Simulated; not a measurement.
# LaGa₂: a line through a two-coordinate scan, part 2 of 2

How does the energy of LaGa₂ (P6/mmm, No. 191; 9 atoms in the cell) vary with opening across the cut, at slide along a1 + a2 (7.402 Å) = 0.000?

DFT PBEsol, scalar-relativistic, plane waves, PAW. The steps go on from the part before.

## 6. Changing settings: mp_grid.grid [15, 15, 4], occupations.method cold, occupations.width 0.001, mixing.algorithm broyden, mixing.beta 0.2, mixing.ndim 8

input.yaml

```yaml
crystal:
  lattice:
    - [-4.2732645375, 0.0, 0.0]
    - [-2.1366322688, -3.7007556466, 0.0]
    - [0.0, 0.0, 13.8396723144]
  atoms:
    - { symbol: La, position: [0.0, 0.0, 0.8702865468] }
    - { symbol: La, position: [0.0, 0.0, 0.2373393683] }
    - { symbol: La, position: [0.0, 0.0, 0.5538129575] }
    - { symbol: Ga, position: [0.3333333333, 0.3333333333, 0.0791025736] }
    - { symbol: Ga, position: [0.3333333333, 0.3333333333, 0.3955761629] }
    - { symbol: Ga, position: [0.3333333333, 0.3333333333, 0.7120497521] }
    - { symbol: Ga, position: [0.6666666667, 0.6666666667, 0.0791025736] }
    - { symbol: Ga, position: [0.6666666667, 0.6666666667, 0.3955761629] }
    - { symbol: Ga, position: [0.6666666667, 0.6666666667, 0.7120497521] }
basis:
  ecutwfc: 420
kpoints:
  mp_grid: { grid: [15, 15, 4] }
hamiltonian:
  xc: pbesol
scf:
  occupations: { method: cold, width: 0.001 }
  mixing: { algorithm: broyden, beta: 0.2, ndim: 8 }
output:
  forces: true
  eigenvalues: true
  stress: true
```

Launch:

```
$ dft run input.yaml --threads 4 --pin off --max-ram 10240MiB --backend cpu --events-out ev --progress --plain --runs-dir out
```

Log, cut to the lines that bear on the results:

```text
Warning: RAYON_NUM_THREADS=4 ignored (pool sized by the plan → 4); use --threads N
[...]
Pseudopotentials: kind: paw
Pseudopotential: La, paw, valence charge 11, recommended cutoff 420 eV (normal), La.paw
Pseudopotential: Ga, paw, valence charge 13, recommended cutoff 420 eV (normal), Ga.paw
Functional definition: PBEsol
[...]
Crystal: 9 atoms, lattice volume = 218.865 Å³
Basis set: ecut = 420 eV, 4253 PW (Γ), exchange–correlation on 60×60×192 points (8 copies of the dense FFT grid, shifted against one another)
Bands: 67, of which v1, the nominal top of the filled ones, is band 56 counted from 1 (55 counted from 0)
Symmetry: 12 space group operations
Space group: P6mm (ITA 183), of the structure as read, at distance tolerance 6.0e-5 Å
k-points: 81 of 900 (time reversal used)
[...]
Free energy (F): -40948.954695 eV
[...]
E sigma→0 (E₀):  -40948.954694 eV
Entropy (-TS):   -0.000002 eV (-0.000 meV/atom)
Fermi energy:    10.025794 eV
[...]
--- Forces (eV/Å), atoms counted from 1 ---
  atom   1  La     0.00000000     0.00000000     0.93278910
  atom   2  La     0.00000000     0.00000000    -0.45835435
  atom   3  La     0.00000000     0.00000000    -0.04917273
  atom   4  Ga     0.00000000     0.00000000    -0.39497593
  atom   5  Ga     0.00000000    -0.00000000     0.02029688
  atom   6  Ga     0.00000000     0.00000000     0.16205260
  atom   7  Ga    -0.00000000    -0.00000000    -0.39497593
  atom   8  Ga    -0.00000000    -0.00000000     0.02029688
[...]
--- Stress (GPa, compression-positive) ---
       -0.817811       0.000000      -0.000000
        0.000000      -0.817811       0.000000
        0.000000       0.000000      -3.882546
  P = ⅓ Tr σ = -1.8394 GPa (-18.394 kbar)
--- Band table (eV; the first three rows and the last of 81) ---
[...]
```

Wall time 34 s (4 threads of Arm Neoverse V2, shared host); peak memory 1.2 GiB.

```tsv
run	ending	energy change	pressure (GPa)	gap (eV)	force (eV/Å)	cycles	time
step 5	converged	0	-1.9	0.00	0.94	9	11 s
variant	converged	-0.2 meV/atom (σ→0)	-1.8	0.00	0.93	12	34 s
```

Changing the k-point mesh, smearing and mixing leaves the energy as it was (-0.2 meV/atom). Cost: 12 SCF cycles against 9, 34 s against 11 s.

## 7. Point (0.000, 1.2 Å)

input.yaml

```yaml
crystal:
  lattice:
    - [-4.2732645375, 0.0, 0.0]
    - [-2.1366322688, -3.7007556466, 0.0]
    - [0.0, 0.0, 14.3396723144]
  atoms:
    - { symbol: La, position: [0.0, 0.0, 0.8399411341] }
    - { symbol: La, position: [0.0, 0.0, 0.2290637479] }
    - { symbol: La, position: [0.0, 0.0, 0.534502441] }
    - { symbol: Ga, position: [0.3333333333, 0.3333333333, 0.0763444013] }
    - { symbol: Ga, position: [0.3333333333, 0.3333333333, 0.3817830945] }
    - { symbol: Ga, position: [0.3333333333, 0.3333333333, 0.6872217876] }
    - { symbol: Ga, position: [0.6666666667, 0.6666666667, 0.0763444013] }
    - { symbol: Ga, position: [0.6666666667, 0.6666666667, 0.3817830945] }
    - { symbol: Ga, position: [0.6666666667, 0.6666666667, 0.6872217876] }
basis:
  ecutwfc: 420
kpoints:
  mp_grid: { grid: [10, 10, 3] }
hamiltonian:
  xc: pbesol
scf:
  occupations: { method: gaussian, width: 0.15 }
output:
  forces: true
  stress: true
  eigenvalues: true
```

Launch:

```
$ dft run input.yaml --threads 4 --pin off --max-ram 10240MiB --backend cpu --events-out ev --progress --plain --runs-dir out
```

Log, cut to the lines that bear on the results:

```text
[...]
SCF converged after 10 iterations
Free energy (F): -40948.358298 eV
[...]
E sigma→0 (E₀):  -40948.325864 eV
Entropy (-TS):   -0.064867 eV (-7.207 meV/atom)
Fermi energy:    9.626192 eV
[...]
--- Forces (eV/Å), atoms counted from 1 ---
  atom   1  La     0.00000000     0.00000000     0.72365706
  atom   2  La    -0.00000000     0.00000000    -0.44408749
  atom   3  La     0.00000000    -0.00000000    -0.00441472
  atom   4  Ga    -0.00000000     0.00000000    -0.36973059
  atom   5  Ga    -0.00000000     0.00000000    -0.00224106
  atom   6  Ga    -0.00000000     0.00000000     0.23437805
  atom   7  Ga     0.00000000    -0.00000000    -0.36973059
  atom   8  Ga     0.00000000    -0.00000000    -0.00224106
[...]
--- Stress (GPa, compression-positive) ---
       -0.957826      -0.000000      -0.000000
       -0.000000      -0.957826       0.000000
       -0.000000       0.000000      -4.419616
  P = ⅓ Tr σ = -2.1118 GPa (-21.118 kbar)
--- Band table (eV; the first three rows and the last of 28) ---
[...]
```

Run time: 11 s. Hardware: 4 threads of Arm Neoverse V2, shared host; peak memory 0.78 GiB.

Energy on the map's scale: 1202 mJ/m².

## 8. Grid point (0.000, 2.0 Å)

input.yaml

```yaml
crystal:
  lattice:
    - [-4.2732645375, 0.0, 0.0]
    - [-2.1366322688, -3.7007556466, 0.0]
    - [0.0, 0.0, 15.1396723144]
  atoms:
    - { symbol: La, position: [0.0, 0.0, 0.7955575508] }
    - { symbol: La, position: [0.0, 0.0, 0.2169597212] }
    - { symbol: La, position: [0.0, 0.0, 0.506258636] }
    - { symbol: Ga, position: [0.3333333333, 0.3333333333, 0.0723102638] }
    - { symbol: Ga, position: [0.3333333333, 0.3333333333, 0.3616091786] }
    - { symbol: Ga, position: [0.3333333333, 0.3333333333, 0.6509080934] }
    - { symbol: Ga, position: [0.6666666667, 0.6666666667, 0.0723102638] }
    - { symbol: Ga, position: [0.6666666667, 0.6666666667, 0.3616091786] }
    - { symbol: Ga, position: [0.6666666667, 0.6666666667, 0.6509080934] }
basis:
  ecutwfc: 420
kpoints:
  mp_grid: { grid: [10, 10, 3] }
hamiltonian:
  xc: pbesol
scf:
  occupations: { method: gaussian, width: 0.15 }
output:
  forces: true
  stress: true
  eigenvalues: true
```

Launch:

```
$ dft run input.yaml --threads 4 --pin off --max-ram 10240MiB --backend cpu --events-out ev --progress --plain --runs-dir out
```

Log, cut to the lines that bear on the results:

```text
Warning: RAYON_NUM_THREADS=4 ignored (pool sized by the plan → 4); use --threads N
[...]
[... 4 set-up lines as earlier in the session ...]
[...]
Crystal: 9 atoms, lattice volume = 239.423 Å³
Basis set: ecut = 420 eV, 4641 PW (Γ), exchange–correlation on 60×60×216 points (8 copies of the dense FFT grid, shifted against one another)
Bands: 67, of which v1, the nominal top of the filled ones, is band 56 counted from 1 (55 counted from 0)
[... 1 set-up line as earlier in the session ...]
Space group: P6mm (ITA 183), of the structure as read, at distance tolerance 6.2e-5 Å
k-points: 28 of 300 (time reversal used)
[...]
SCF converged after 9 iterations
Free energy (F): -40947.550302 eV
[...]
E sigma→0 (E₀):  -40947.510979 eV
Entropy (-TS):   -0.078645 eV (-8.738 meV/atom)
Fermi energy:    8.976636 eV
[...]
--- Forces (eV/Å), atoms counted from 1 ---
  atom   1  La     0.00000000     0.00000000     0.16450175
  atom   2  La    -0.00000000     0.00000000    -0.48031066
  atom   3  La     0.00000000    -0.00000000     0.05631596
  atom   4  Ga    -0.00000000     0.00000000    -0.14720310
  atom   5  Ga    -0.00000000     0.00000000    -0.00507327
  atom   6  Ga    -0.00000000     0.00000000     0.28205046
  atom   7  Ga     0.00000000    -0.00000000    -0.14720310
  atom   8  Ga     0.00000000    -0.00000000    -0.00507327
[...]
--- Stress (GPa, compression-positive) ---
       -1.013861      -0.000000      -0.000000
       -0.000000      -1.013861       0.000000
       -0.000000       0.000000      -3.995395
  P = ⅓ Tr σ = -2.0077 GPa (-20.077 kbar)
--- Band table (eV; the first three rows and the last of 28) ---
[...]
```

Run time: 11 s. Hardware: 4 threads of Arm Neoverse V2, shared host; peak memory 0.82 GiB.

That is 2021 mJ/m² from the zero.

## 9. Point (0.000, 3.2 Å)

input.yaml

```yaml
crystal:
  lattice:
    - [-4.2732645375, 0.0, 0.0]
    - [-2.1366322688, -3.7007556466, 0.0]
    - [0.0, 0.0, 16.3396723144]
  atoms:
    - { symbol: La, position: [0.0, 0.0, 0.7371311] }
    - { symbol: La, position: [0.0, 0.0, 0.2010260072] }
    - { symbol: La, position: [0.0, 0.0, 0.4690785536] }
    - { symbol: Ga, position: [0.3333333333, 0.3333333333, 0.066999734] }
    - { symbol: Ga, position: [0.3333333333, 0.3333333333, 0.3350522804] }
    - { symbol: Ga, position: [0.3333333333, 0.3333333333, 0.6031048268] }
    - { symbol: Ga, position: [0.6666666667, 0.6666666667, 0.066999734] }
    - { symbol: Ga, position: [0.6666666667, 0.6666666667, 0.3350522804] }
    - { symbol: Ga, position: [0.6666666667, 0.6666666667, 0.6031048268] }
basis:
  ecutwfc: 420
kpoints:
  mp_grid: { grid: [10, 10, 3] }
hamiltonian:
  xc: pbesol
scf:
  occupations: { method: gaussian, width: 0.15 }
output:
  forces: true
  stress: true
  eigenvalues: true
```

Launch:

```
$ dft run input.yaml --threads 4 --pin off --max-ram 10240MiB --backend cpu --events-out ev --progress --plain --runs-dir out
```

Log, cut to the lines that bear on the results:

```text
[...]
SCF converged after 11 iterations
Free energy (F): -40946.940946 eV
[...]
E sigma→0 (E₀):  -40946.899495 eV
Entropy (-TS):   -0.082902 eV (-9.211 meV/atom)
Fermi energy:    8.146654 eV
[...]
--- Forces (eV/Å), atoms counted from 1 ---
  atom   1  La     0.00000000     0.00000000    -0.32770758
  atom   2  La     0.00000000    -0.00000000    -0.62929078
  atom   3  La    -0.00000000    -0.00000000     0.10660325
  atom   4  Ga    -0.00000000     0.00000000     0.15637482
  atom   5  Ga    -0.00000000     0.00000000     0.01722397
  atom   6  Ga    -0.00000000     0.00000000     0.25157148
  atom   7  Ga     0.00000000    -0.00000000     0.15637482
  atom   8  Ga    -0.00000000    -0.00000000     0.01722397
[...]
--- Stress (GPa, compression-positive) ---
       -1.168926       0.000000      -0.000000
        0.000000      -1.168926       0.000000
       -0.000000       0.000000      -2.662118
  P = ⅓ Tr σ = -1.6667 GPa (-16.667 kbar)
--- Band table (eV; the first three rows and the last of 28) ---
[...]
```

Wall time 17 s (4 threads of Arm Neoverse V2, shared host); peak memory 0.85 GiB.

That is 2638 mJ/m² from the zero.

## 10. Results

What follows sums up all 2 parts.

```
opening across the cut (Å)  step  energy (mJ/m²)  slope (mJ/m² per Å)  pressure (GPa)  largest force on an atom (eV/Å)
                      −0.3     3             183                −1298            1.75                             1.20
                       0.0     –               0                    0           −0.01                             0.00
                       0.3     4             135                  817           −1.11                             0.69
                       0.7     5             568                 1251           −1.85                             0.94
                       1.2     7            1202                 1220           −2.11                             0.72
                       2.0     8            2021                  802           −2.01                             0.48
                       3.2     9            2638                  284           −1.67                             0.63
```

Energies count from the perfect crystal. Rows without a step come from runs not printed here or follow by symmetry. Slopes come from the forces (and the stress, where the cell changes), not from differences of energies.

```tsv
run	outcome
step 6, run with mp_grid.grid [15, 15, 4], occupations.method cold, occupations.width 0.001, mixing.algorithm broyden, mixing.beta 0.2, mixing.ndim 8 (against step 5)	-0.2 meV/atom
```

The lowest point of the line is at 0.0 Å, 0 mJ/m² from the zero. A fit to energies and slopes at the lowest point and its two neighbours puts the minimum at 0.00 Å, with a curvature of about 3500 mJ/m² per Å². The highest point computed, at 3.2 Å, lies 2638 mJ/m² above the lowest. This is one cut through a surface in two coordinates; it holds the lowest point sampled, which need not be a minimum. A rigid map gives upper bounds: relaxing the other coordinates can only lower a point. The runs treat La without spin-orbit coupling.
